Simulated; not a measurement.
**AlGaN2: one candidate structure**

Aim: relax AlGaN2 from this start, ZnCu2Ni type (P4/mmm, No. 123), and see where it ends.

Method: DFT PBE, scalar-relativistic, plane waves, PAW.

1 further run of the same task is left out (set aside as unsound or not needed).

## 1. The system as given

The structure is tetragonal, space group P4/mmm (No. 123). Conventional cell: a = 3.507 Å, b = 3.507 Å, c = 3.507 Å, α = 90.00°, β = 90.00°, γ = 90.00°. Around Al (site symmetry 4/mmm) lie 4 Ga at 2.48 Å and 8 N at 2.48 Å. Ga (site symmetry 4/mmm) is surrounded by 4 Al at 2.48 Å and 8 N at 2.48 Å. N (site symmetry mmm) is surrounded by 4 Al at 2.48 Å and 4 Ga at 2.48 Å and 4 N at 2.48 Å.

As a file:

```
CELL_PARAMETERS angstrom
3.50663 0.00000 0.00000
0.00000 3.50663 0.00000
0.00000 0.00000 3.50663
ATOMIC_POSITIONS crystal
Al 0.50000 0.50000 0.00000
Ga 0.00000 0.00000 0.00000
N 0.00000 0.50000 0.50000
N 0.50000 0.00000 0.50000
```

## 2. A first look at the start

File input.yaml:

```yaml
crystal:
  lattice:
    - [3.5066296941, 0.0, 0.0]
    - [0.0, 3.5066296941, 0.0]
    - [0.0, 0.0, 3.5066296941]
  atoms:
    - { symbol: Al, position: [0.5, 0.5, 0.0] }
    - { symbol: Ga, position: [0.0, 0.0, 0.0] }
    - { symbol: "N", position: [0.0, 0.5, 0.5] }
    - { symbol: "N", position: [0.5, 0.0, 0.5] }
basis:
  ecutwfc: 420
kpoints:
  mp_grid: { grid: [6, 6, 6] }
hamiltonian:
  xc: pbe
scf:
  occupations: { method: gaussian, width: 0.1 }
  lower_state_search: "off"
output:
  forces: true
  stress: true
  eigenvalues: true
```

Launch:

```sh
$ dft run input.yaml --threads 1 --pin off --max-ram 2560MiB --backend cpu --events-out ev --progress --plain --runs-dir out
```

The log of the run, shortened:

```text
Warning: RAYON_NUM_THREADS=1 ignored (pool sized by the plan → 1); use --threads N
[...]
Pseudopotentials: kind: paw
Pseudopotential: Al, paw, valence charge 3, recommended cutoff 420 eV (normal), Al.paw
Pseudopotential: Ga, paw, valence charge 13, recommended cutoff 420 eV (normal), Ga.paw
Pseudopotential: N, paw, valence charge 5, recommended cutoff 420 eV (normal), N.paw
Functional definition: PBE
[...]
Crystal: 4 atoms, lattice volume = 43.119 Å³
Basis set: ecut = 420 eV, 847 PW (Γ), exchange–correlation on 48×48×48 points (8 copies of the dense FFT grid, shifted against one another)
Bands: 17, of which v1, the nominal top of the filled ones, is band 13 counted from 1 (12 counted from 0)
Symmetry: 16 space group operations
Space group: P4/mmm (ITA 123), of the structure as read, at distance tolerance 3.5e-5 Å
k-points: 40 of 216
[...]
SCF iter   1: F=—  HF=-5082.448852 eV  |F-HF|=—  |Δ(HF+E_count)|=         —  Δρ=5.80e-3  dr2=1.38e-2  ethr=1.77e-3  ⟨swp⟩=5.4  Hψ=3257  notcnv=0
[...]
SCF iter   6: F=-5082.445936 eV  HF=-5082.445936 eV  |F-HF|=3.16e-8  |Δ(HF+E_count)|=   2.58e-7  Δρ=1.14e-5  dr2=5.29e-8  ethr=3.85e-10  ⟨swp⟩=5.2  Hψ=3016  notcnv=0
[...]
SCF converged after 6 iterations
Free energy (F): -5082.445936 eV
[...]
E sigma→0 (E₀):  -5082.441126 eV
Entropy (-TS):   -0.009620 eV (-2.405 meV/atom)
Fermi energy:    10.615140 eV
[...]
--- Forces (eV/Å), atoms counted from 1 ---
  atom   1  Al     0.00000000    -0.00000000     0.00000000
  atom   2  Ga    -0.00000000     0.00000000     0.00000000
  atom   3  N      0.00000000     0.00000000     0.00000000
  atom   4  N     -0.00000000     0.00000000     0.00000000
[...]
--- Stress (GPa, compression-positive) ---
       23.761321       0.000000       0.000000
        0.000000      23.761321       0.000000
        0.000000       0.000000     -34.018605
  P = ⅓ Tr σ = 4.5013 GPa (45.013 kbar)
--- Band table (eV; the first three rows and the last of 40) ---
  k-point 0: bands = ["-6.3057", "-4.7119", "-4.5665", "-4.5199", "-4.4009", "-4.4009", "-1.2358", "5.2548", "5.4631", "5.6026", "5.6026", "9.3818", "10.9591", "10.9591", "12.4974", "14.8495", "14.8495"]
[...]
```

It took 0.67 s on 1 thread of AMD EPYC 9R45 (Zen 5), shared host; peak memory 0.38 GiB.

From the probe: pressure 4.5 GPa, largest force 0.00 eV/Å, gap on this mesh none (metal). With stress or forces this large, a rough relaxation on a coarse mesh goes ahead of the careful one.

## 3. Rough relaxation on the coarse mesh

Changes to input.yaml since step 2:

```diff
@@ -23 +23,6 @@
   eigenvalues: true
+relax:
+  adjacent_minimum: "off"
+  f_tol: 0.04
+  max_steps: 70
+  cell: { stress_tol: 0.4 }
```

Launch:

```sh
$ dft run input.yaml --threads 1 --pin off --max-ram 2560MiB --backend cpu --events-out ev --progress --plain --runs-dir out
```

The log of the run:

```text
Warning: RAYON_NUM_THREADS=1 ignored (pool sized by the plan → 1); use --threads N
Engine: dft, x86_64-unknown-linux-gnu
[... 5 set-up lines as earlier in the session ...]
  parameter kappa = 0.804
  parameter beta = 0.06672455060314922
  exchange = pbe_x(kappa = kappa, mu = beta*pi^2/3)
  correlation = pbe_c(beta = beta)
Crystal: 4 atoms, lattice volume = 43.119 Å³
Basis set: ecut = 420 eV, 847 PW (Γ), exchange–correlation on 48×48×48 points (8 copies of the dense FFT grid, shifted against one another)
Bands: 17, of which v1, the nominal top of the filled ones, is band 13 counted from 1 (12 counted from 0)
[... 2 set-up lines as earlier in the session ...]
k-points: 40 of 216
Non-local potential: Al, projectors of the file, l = 0: 2, l = 1: 2, l = 2: 1
Non-local potential: Ga, projectors of the file, l = 0: 2, l = 1: 2, l = 2: 3, l = 3: 1
Non-local potential: N, projectors of the file, l = 0: 2, l = 1: 2, l = 2: 1
PAW form: soft (Blöchl's): semilocal exchange-correlation on the pseudo side does not see the compensation charge
PAW one-centre angular grid: Al, 110 points (default); XC on 64 Gauss nodes
PAW one-centre angular grid: Ga, 590 points (default); XC on 64 Gauss nodes
PAW one-centre angular grid: N, 110 points (default); XC on 64 Gauss nodes
Initial density: superposition of atomic densities (neutral atoms: chi_scale 0, normalization atom), corrected by the library's trained network
Initial wavefunctions: pseudopotential atomic-orbital guess
Functional: x = pbe(κ = 0.804, μ = 0.2195149727645171), c = pbe(β = 0.06672455060314922)
SCF iter   1: F=—  HF=-5082.448852 eV  |F-HF|=—  |Δ(HF+E_count)|=         —  Δρ=5.80e-3  dr2=1.38e-2  ethr=1.77e-3  ⟨swp⟩=5.4  Hψ=3257  notcnv=0
preconditioner: auto → none  [metal: Δε(μ)=0.008 eV  Ē_g=12.326 eV  σ=0.100 eV  W_gap=0.05  n_scr=6 (ndim 8)  ℏωp=28.8 eV  f_vac=0.000  D(μ)=1.89/eV (n_scr^D=18)  sad-step TF]
SCF iter   2: F=—  HF=-5082.447130 eV  |F-HF|=—  |Δ(HF+E_count)|=   1.72e-3  Δρ=3.49e-3  dr2=6.04e-3  ethr=5.32e-5  ⟨swp⟩=1.0  Hψ=1000  notcnv=0
SCF iter   3: F=—  HF=-5082.446223 eV  |F-HF|=—  |Δ(HF+E_count)|=   9.08e-4  Δρ=9.44e-4  dr2=2.54e-4  ethr=2.32e-5  ⟨swp⟩=2.5  Hψ=1172  notcnv=0
SCF iter   4: F=—  HF=-5082.445952 eV  |F-HF|=—  |Δ(HF+E_count)|=   2.70e-4  Δρ=3.41e-4  dr2=1.36e-5  ethr=9.77e-7  ⟨swp⟩=2.0  Hψ=1142  notcnv=0
SCF iter   5: F=—  HF=-5082.445935 eV  |F-HF|=—  |Δ(HF+E_count)|=   1.69e-5  Δρ=5.68e-5  dr2=7.78e-7  ethr=5.22e-8  ⟨swp⟩=2.7  Hψ=1218  notcnv=0
SCF iter   6: F=-5082.445936 eV  HF=-5082.445936 eV  |F-HF|=3.16e-8  |Δ(HF+E_count)|=   2.58e-7  Δρ=1.14e-5  dr2=5.29e-8  ethr=3.85e-10  ⟨swp⟩=5.2  Hψ=3016  notcnv=0
SCF 1 converged in 6 iterations: F = -5082.445936 eV  dr2 = 5.29e-8
relax step   1: F+E_penalty+E_count = -5082.44593562 eV  Δ(F+E_penalty+E_count) = +0.000e0 eV  max|allowed force component| = 5.177e-30 eV/Å  Δτ_max = 0.0000 Å  P = +4.501 GPa  Ω = 43.119 Å³  (6 SCF iters, dr2 threshold 1.00e-7 eV, accepted)
Crystal: 4 atoms, lattice volume = 43.327 Å³
Basis set: ecut = 420 eV, 843 PW (Γ), exchange–correlation on 48×48×48 points (8 copies of the dense FFT grid, shifted against one another)
Initial density: handed on by an earlier stage of this run
Initial wavefunctions: those handed on with the density
iter 1 solved again at ethr=1.76e-3 eV; its pass at ethr=3.10e-3 eV (dr2=4.59e-1 eV) is discarded
SCF iter   1: F=—  HF=-5083.355799 eV  |F-HF|=—  |Δ(HF+E_count)|=         —  Δρ=2.71e-2  dr2=4.60e-1  ethr=1.76e-3  ⟨swp⟩=1.0  Hψ=4857  notcnv=0
preconditioner: auto → Kerker (q_TF=auto, 2.506 Å⁻¹)  [metal: Δε(μ)=0.012 eV  Ē_g=12.442 eV  σ=0.100 eV  W_gap=0.07  n_scr=10 (ndim 8)  ℏωp=28.8 eV  f_vac=0.000  D(μ)=3.47/eV (n_scr^D=32)]
SCF iter   2: F=—  HF=-5083.293322 eV  |F-HF|=—  |Δ(HF+E_count)|=   6.25e-2  Δρ=1.40e-2  dr2=1.37e-1  ethr=1.76e-3  ⟨swp⟩=1.7  Hψ=725  notcnv=0
SCF iter   3: F=—  HF=-5083.270402 eV  |F-HF|=—  |Δ(HF+E_count)|=   2.29e-2  Δρ=2.63e-3  dr2=2.02e-3  ethr=5.27e-4  ⟨swp⟩=2.5  Hψ=1187  notcnv=0
SCF iter   4: F=—  HF=-5083.269274 eV  |F-HF|=—  |Δ(HF+E_count)|=   1.13e-3  Δρ=1.44e-3  dr2=6.85e-4  ethr=7.76e-6  ⟨swp⟩=2.6  Hψ=1534  notcnv=0
SCF iter   5: F=—  HF=-5083.268956 eV  |F-HF|=—  |Δ(HF+E_count)|=   3.18e-4  Δρ=5.53e-4  dr2=1.60e-4  ethr=2.63e-6  ⟨swp⟩=2.5  Hψ=1234  notcnv=0
SCF iter   6: F=—  HF=-5083.268740 eV  |F-HF|=—  |Δ(HF+E_count)|=   2.16e-4  Δρ=1.42e-4  dr2=1.19e-5  ethr=6.15e-7  ⟨swp⟩=2.8  Hψ=1171  notcnv=0
SCF iter   7: F=-5083.268735 eV  HF=-5083.268735 eV  |F-HF|=2.60e-7  |Δ(HF+E_count)|=   4.69e-6  Δρ=2.72e-5  dr2=2.79e-7  ethr=1.54e-9  ⟨swp⟩=5.7  Hψ=4202  notcnv=0
SCF 2 converged in 7 iterations: F = -5083.268735 eV  dr2 = 2.79e-7
relax step   2: F+E_penalty+E_count = -5083.26873505 eV  Δ(F+E_penalty+E_count) = -8.228e-1 eV  max|allowed force component| = 8.998e-31 eV/Å  Δτ_max = 0.0000 Å  P = -1.821 GPa  Ω = 43.327 Å³  energy of the carried Pulay correction = -3.225e-4 eV  (7 SCF iters, dr2 threshold 4.00e-7 eV, accepted)
Crystal: 4 atoms, lattice volume = 42.759 Å³
Basis set: ecut = 420 eV, 835 PW (Γ), exchange–correlation on 48×48×48 points (8 copies of the dense FFT grid, shifted against one another)
iter 1 solved again at ethr=1.89e-3 eV; its pass at ethr=3.10e-3 eV (dr2=4.91e-1 eV) is discarded
SCF iter   1: F=—  HF=-5084.185750 eV  |F-HF|=—  |Δ(HF+E_count)|=         —  Δρ=2.86e-2  dr2=4.91e-1  ethr=1.89e-3  ⟨swp⟩=1.1  Hψ=5178  notcnv=0
preconditioner: auto → Kerker (q_TF=auto, 2.511 Å⁻¹)  [metal: Δε(μ)=0.020 eV  Ē_g=12.811 eV  σ=0.100 eV  W_gap=0.11  n_scr=10 (ndim 8)  ℏωp=29.0 eV  f_vac=0.000  D(μ)=2.16/eV (n_scr^D=18)]
SCF iter   2: F=—  HF=-5084.114317 eV  |F-HF|=—  |Δ(HF+E_count)|=   7.14e-2  Δρ=1.31e-2  dr2=1.14e-1  ethr=1.89e-3  ⟨swp⟩=2.1  Hψ=794  notcnv=0
SCF iter   3: F=—  HF=-5084.096477 eV  |F-HF|=—  |Δ(HF+E_count)|=   1.78e-2  Δρ=2.87e-3  dr2=2.26e-3  ethr=4.37e-4  ⟨swp⟩=2.3  Hψ=1322  notcnv=0
SCF iter   4: F=—  HF=-5084.094706 eV  |F-HF|=—  |Δ(HF+E_count)|=   1.77e-3  Δρ=1.62e-3  dr2=6.02e-4  ethr=8.68e-6  ⟨swp⟩=3.3  Hψ=1597  notcnv=0
SCF iter   5: F=—  HF=-5084.094506 eV  |F-HF|=—  |Δ(HF+E_count)|=   2.00e-4  Δρ=4.65e-4  dr2=1.26e-4  ethr=2.32e-6  ⟨swp⟩=2.4  Hψ=1200  notcnv=0
SCF iter   6: F=—  HF=-5084.094161 eV  |F-HF|=—  |Δ(HF+E_count)|=   3.46e-4  Δρ=8.39e-5  dr2=3.90e-6  ethr=4.85e-7  ⟨swp⟩=2.2  Hψ=982  notcnv=0
SCF iter   7: F=-5084.094159 eV  HF=-5084.094159 eV  |F-HF|=1.08e-7  |Δ(HF+E_count)|=   1.32e-6  Δρ=2.06e-5  dr2=1.77e-7  ethr=1.54e-9  ⟨swp⟩=7.7  Hψ=3792  notcnv=0
SCF 3 converged in 7 iterations: F = -5084.094159 eV  dr2 = 1.77e-7
relax step   3: F+E_penalty+E_count = -5084.09415935 eV  Δ(F+E_penalty+E_count) = -8.254e-1 eV  max|allowed force component| = 3.846e-30 eV/Å  Δτ_max = 0.0000 Å  P = -6.216 GPa  Ω = 42.759 Å³  energy of the carried Pulay correction = +1.429e-3 eV  (7 SCF iters, dr2 threshold 4.00e-7 eV, accepted)
[... from here on, the SCF cycles and remarks between the steps are left out ...]
relax step   4: F+E_penalty+E_count = -5084.85438473 eV  Δ(F+E_penalty+E_count) = -7.602e-1 eV  max|allowed force component| = 1.233e-30 eV/Å  Δτ_max = 0.0000 Å  P = -8.757 GPa  Ω = 41.664 Å³  energy of the carried Pulay correction = +4.647e-3 eV  (8 SCF iters, dr2 threshold 4.00e-7 eV, accepted)
relax step   5: F+E_penalty+E_count = -5085.28689875 eV  Δ(F+E_penalty+E_count) = -4.325e-1 eV  max|allowed force component| = 5.596e-30 eV/Å  Δτ_max = 0.0000 Å  P = -4.702 GPa  Ω = 39.624 Å³  energy of the carried Pulay correction = +1.063e-2 eV  (7 SCF iters, dr2 threshold 4.00e-7 eV, accepted)
relax step   6: F+E_penalty+E_count = -5085.39697952 eV  Δ(F+E_penalty+E_count) = -1.101e-1 eV  max|allowed force component| = 1.134e-30 eV/Å  Δτ_max = 0.0000 Å  P = +3.073 GPa  Ω = 37.615 Å³  energy of the carried Pulay correction = +1.677e-2 eV  (7 SCF iters, dr2 threshold 4.00e-7 eV, accepted)
relax step   7: F+E_penalty+E_count = -5085.41134660 eV  Δ(F+E_penalty+E_count) = -1.437e-2 eV  max|allowed force component| = 1.282e-30 eV/Å  Δτ_max = 0.0000 Å  P = +1.387 GPa  Ω = 37.979 Å³  energy of the carried Pulay correction = +1.569e-2 eV  (7 SCF iters, dr2 threshold 4.00e-7 eV, accepted)
relax step   8: F+E_penalty+E_count = -5085.41067548 eV  Δ(F+E_penalty+E_count) = +6.711e-4 eV  max|allowed force component| = 6.533e-30 eV/Å  Δτ_max = 0.0000 Å  P = -0.289 GPa  Ω = 38.282 Å³  energy of the carried Pulay correction = +1.483e-2 eV  (7 SCF iters, dr2 threshold 4.00e-7 eV, accepted)
relax step   9: F+E_penalty+E_count = -5085.41525956 eV  Δ(F+E_penalty+E_count) = -4.584e-3 eV  max|allowed force component| = 3.550e-30 eV/Å  Δτ_max = 0.0000 Å  P = -0.036 GPa  Ω = 38.258 Å³  energy of the carried Pulay correction = +1.487e-2 eV  (6 SCF iters, dr2 threshold 4.00e-7 eV, accepted)
relax step  10: F+E_penalty+E_count = -5085.43827094 eV  Δ(F+E_penalty+E_count) = -2.301e-2 eV  max|allowed force component| = 6.779e-31 eV/Å  Δτ_max = 0.0000 Å  P = +0.662 GPa  Ω = 38.258 Å³  stress off target by 1.29e0 GPa  SCF on the basis re-selected at this cell (its energy is not comparable with the rows above)  (6 SCF iters)
relax step  11: F+E_penalty+E_count = -5085.43884400 eV  Δ(F+E_penalty+E_count) = -5.731e-4 eV  max|allowed force component| = 9.035e-30 eV/Å  Δτ_max = 0.0000 Å  P = +0.009 GPa  Ω = 38.395 Å³  energy of the carried Pulay correction = -4.422e-4 eV  (6 SCF iters, dr2 threshold 4.00e-7 eV, accepted)
iter 1 solved again at ethr=2.46e-9 eV; its pass at ethr=3.10e-3 eV (dr2=6.41e-7 eV) is discarded
SCF iter   1: F=—  HF=-5085.439478 eV  |F-HF|=—  |Δ(HF+E_count)|=         —  Δρ=1.32e-4  dr2=1.84e-7  ethr=2.46e-9  ⟨swp⟩=3.4  Hψ=5255  notcnv=0
preconditioner: auto → Kerker (q_TF=auto, 2.557 Å⁻¹)  [metal: Δε(μ)=0.014 eV  Ē_g=14.071 eV  σ=0.100 eV  W_gap=0.08  n_scr=10 (ndim 8)  ℏωp=30.6 eV  f_vac=0.000  D(μ)=1.83/eV (n_scr^D=18)]
SCF iter   2: F=—  HF=-5085.439409 eV  |F-HF|=—  |Δ(HF+E_count)|=   6.88e-5  Δρ=6.75e-5  dr2=5.25e-8  ethr=7.09e-10  ⟨swp⟩=2.2  Hψ=1213  notcnv=0
SCF iter   3: F=—  HF=-5085.439414 eV  |F-HF|=—  |Δ(HF+E_count)|=   4.68e-6  Δρ=6.25e-6  dr2=1.14e-9  ethr=2.02e-10  ⟨swp⟩=2.0  Hψ=1167  notcnv=0
iter 4 did not close the SCF: its close was put off for the readings that it lacked (scf_convergence_deferred on its scf_iter line)
SCF iter   4: F=-5085.439414 eV  HF=-5085.439414 eV  |F-HF|=1.55e-10  |Δ(HF+E_count)|=   3.17e-8  Δρ=1.37e-6  dr2=4.30e-10  ethr=4.38e-12  ⟨swp⟩=2.0  Hψ=1192  notcnv=0
iter 5 did not close the SCF: its close was put off for the readings that it lacked (scf_convergence_deferred on its scf_iter line)
SCF iter   5: F=-5085.439414 eV  HF=-5085.439414 eV  |F-HF|=8.19e-12  |Δ(HF+E_count)|=  5.55e-11  Δρ=3.87e-7  dr2=2.90e-11  ethr=1.65e-12  ⟨swp⟩=2.9  Hψ=1228  notcnv=0
SCF iter   6: F=-5085.439414 eV  HF=-5085.439414 eV  |F-HF|=0.00e0  |Δ(HF+E_count)|=  1.91e-11  Δρ=7.97e-8  dr2=1.42e-12  ethr=1.00e-12  ⟨swp⟩=2.0  Hψ=2009  notcnv=0
SCF 12 converged in 6 iterations: F = -5085.439414 eV  dr2 = 1.42e-12
relax step  12: F+E_penalty+E_count = -5085.43941418 eV  Δ(F+E_penalty+E_count) = -5.702e-4 eV  max|allowed force component| = 1.409e-29 eV/Å  Δτ_max = 0.0000 Å  P = +0.026 GPa  Ω = 38.395 Å³  stress off target by 3.19e-2 GPa  SCF on the basis re-selected at this cell (its energy is not comparable with the rows above)  (6 SCF iters)
basis re-selected at this cell: Δ(F+E_penalty+E_count) = -5.702e-4 eV, ΔP = +0.017 GPa vs the last step (what re-selecting the basis moved, of the pressure what is left beyond the Pulay correction that the steps carried, after the strain that the cell walked since its last selection, with what the two solves' SCF thresholds leave and, on support functions, any second-order correction that the steps lacked; it is no measure of the basis error at this ecutwfc). This SCF's stress stands 3.19e-2 GPa from its target on what of the cell is left free (relax.cell.stress_tol is 4.00e-1 GPa) and its largest allowed force component is 1.41e-29 eV/Å (relax.f_tol is 4.00e-2 eV/Å): within both
SCF converged after 6 iterations
Free energy (F): -5085.439414 eV
Harris-Foulkes:  -5085.439414 eV  (|F-HF|=0.00e0)
Internal energy: -5085.430259 eV  (E = F + TS)
E sigma→0 (E₀):  -5085.434836 eV
Entropy (-TS):   -0.009156 eV (-2.289 meV/atom)
Fermi energy:    12.218525 eV
--- Per-component energies (eV) ---
  E_band       = 60.152350
  E_kinetic    = 398.555618
  E_local      = -2173.539178  (includes V_loc(G=0)·N_el)
  E_nonlocal   = 529.532244
  E_hartree    = 1001.932886
  E_xc         = -229.185906
  E_vxc        = -240.368493  (∫ρ·V_xc dr)
  E_paw        = -2712.760926  (= ΣΔE_a)
  E_vpaw       = -457.893748  (= ΣTr[D̂ρ^β])
  E_aug_tail   = 0.000138  (compensation charges beyond the density's cutoff)
  E_ewald      = -1899.965135
  E_smearing   = -0.009156  (= −TS)
  E_closure    = -0.000000  (closes the sum)
  Σ components = -5085.439414   (vs F -5085.439414, Δ=0.00e0)
--- Forces (eV/Å), atoms counted from 1 ---
  atom   1  Al    -0.00000000     0.00000000     0.00000000
  atom   2  Ga     0.00000000     0.00000000     0.00000000
  atom   3  N     -0.00000000    -0.00000000     0.00000000
  atom   4  N      0.00000000     0.00000000     0.00000000
  max |Σ_I F_I| component: 5.18e-30 eV/Å
--- Stress (GPa, compression-positive) ---
        0.023588       0.000000       0.000000
        0.000000       0.023588       0.000000
        0.000000       0.000000       0.031911
  P = ⅓ Tr σ = 0.0264 GPa (0.264 kbar)
--- Band table (eV; the first three rows and the last of 40) ---
  k-point 0: bands = ["-5.3722", "-3.4815", "-3.2147", "-2.9464", "-2.7747", "-2.7747", "-0.3224", "5.5294", "5.5294", "9.7625", "10.7278", "10.7278", "10.9886", "11.9166", "12.7794", "20.2303", "20.4108"]
  k-point 1: bands = ["-4.9268", "-3.3528", "-3.0964", "-2.9370", "-2.8608", "-2.8608", "-0.1919", "6.0459", "6.0459", "7.7745", "10.6773", "11.0104", "11.0104", "11.4991", "13.4126", "19.0509", "19.0509"]
  k-point 2: bands = ["-3.7532", "-3.0997", "-3.0226", "-3.0226", "-2.9185", "-2.8574", "0.1581", "4.4039", "7.3797", "7.3797", "9.3543", "11.6560", "11.6560", "12.1015", "14.8756", "15.6216", "15.6216"]
  k-point 39: bands = ["-3.5172", "-3.5172", "-2.9518", "-2.8507", "-2.6900", "-0.2794", "-0.2794", "5.5573", "5.5814", "5.5814", "5.6528", "9.3057", "11.4639", "12.6531", "12.6658", "20.7836", "20.9479"]
--- Relaxed structure (10 steps of the walk, 10 accepted, 2 SCFs on fresh bases) ---
  F+E_penalty+E_count = -5085.43941418 eV   max|allowed force component| = 1.409e-29 eV/Å   (the final SCF, on the basis selected at the relaxed cell)
  cell:  # Å, volume = 38.3952 Å³
    - [3.804063574948689, -5.7777898331617076e-34, 0.0]
    - [-5.7777898331617076e-34, 3.8040635749486884, 0.0]
    - [0.0, 0.0, 2.6532721839774056]
  atoms:
    - { symbol: Al, position: [0.5, 0.5000000000000001, 0.0] }
    - { symbol: Ga, position: [-4.4165308068146384e-36, -1.355967143344608e-36, 0.0] }
    - { symbol: N, position: [7.739069333702174e-35, 0.5000000000000001, 0.5000000000000001] }
    - { symbol: N, position: [0.5, -7.456981237008857e-36, 0.5000000000000001] }
```

Run time: 8.7 s. Hardware: 1 thread of AMD EPYC 9R45 (Zen 5), shared host; peak memory 0.4 GiB.

The steps of the relaxation:

| step | E - E(step 1) (eV/cell) | largest force component (eV/Å) | pressure (GPa) | volume (Å³) |
| --- | --- | --- | --- | --- |
| 1 | 0.0000 | 0.0000 | 4.50 | 43.12 |
| 2 | -0.8228 | 0.0000 | -1.82 | 43.33 |
| 3 | -1.6482 | 0.0000 | -6.22 | 42.76 |
| 4 | -2.4084 | 0.0000 | -8.76 | 41.66 |
| 5 | -2.8410 | 0.0000 | -4.70 | 39.62 |
| 6 | -2.9510 | 0.0000 | 3.07 | 37.61 |
| 7 | -2.9654 | 0.0000 | 1.39 | 37.98 |
| 8 | -2.9647 | 0.0000 | -0.29 | 38.28 |
| 9 | -2.9693 | 0.0000 | -0.04 | 38.26 |
| 10 | -2.9923 | 0.0000 | 0.66 | 38.26 |
| 11 | -2.9929 | 0.0000 | 0.01 | 38.40 |
| 12 | -2.9935 | 0.0000 | 0.03 | 38.40 |

Step 1 is the start. Steps 10, 12 each repeat the geometry before them on a plane-wave basis chosen anew, so the energy can jump there without any move.

|  | before | after | change |
| --- | --- | --- | --- |
| a (Å) | 3.507 | 3.804 | +8.5 % |
| b (Å) | 3.507 | 3.804 | +8.5 % |
| c (Å) | 3.507 | 2.653 | -24.3 % |
| volume (Å³/atom) | 10.78 | 9.60 | -11.0 % |
| shortest distance (Å) | 2.480 | 2.319 | -6.5 % |
| space group (0.01 Å) | P4/mmm | P4/mmm | same |

The run keeps the 16 symmetry operations of the start, so it could not have lowered the symmetry.

(Continued in part 2 of 2.)
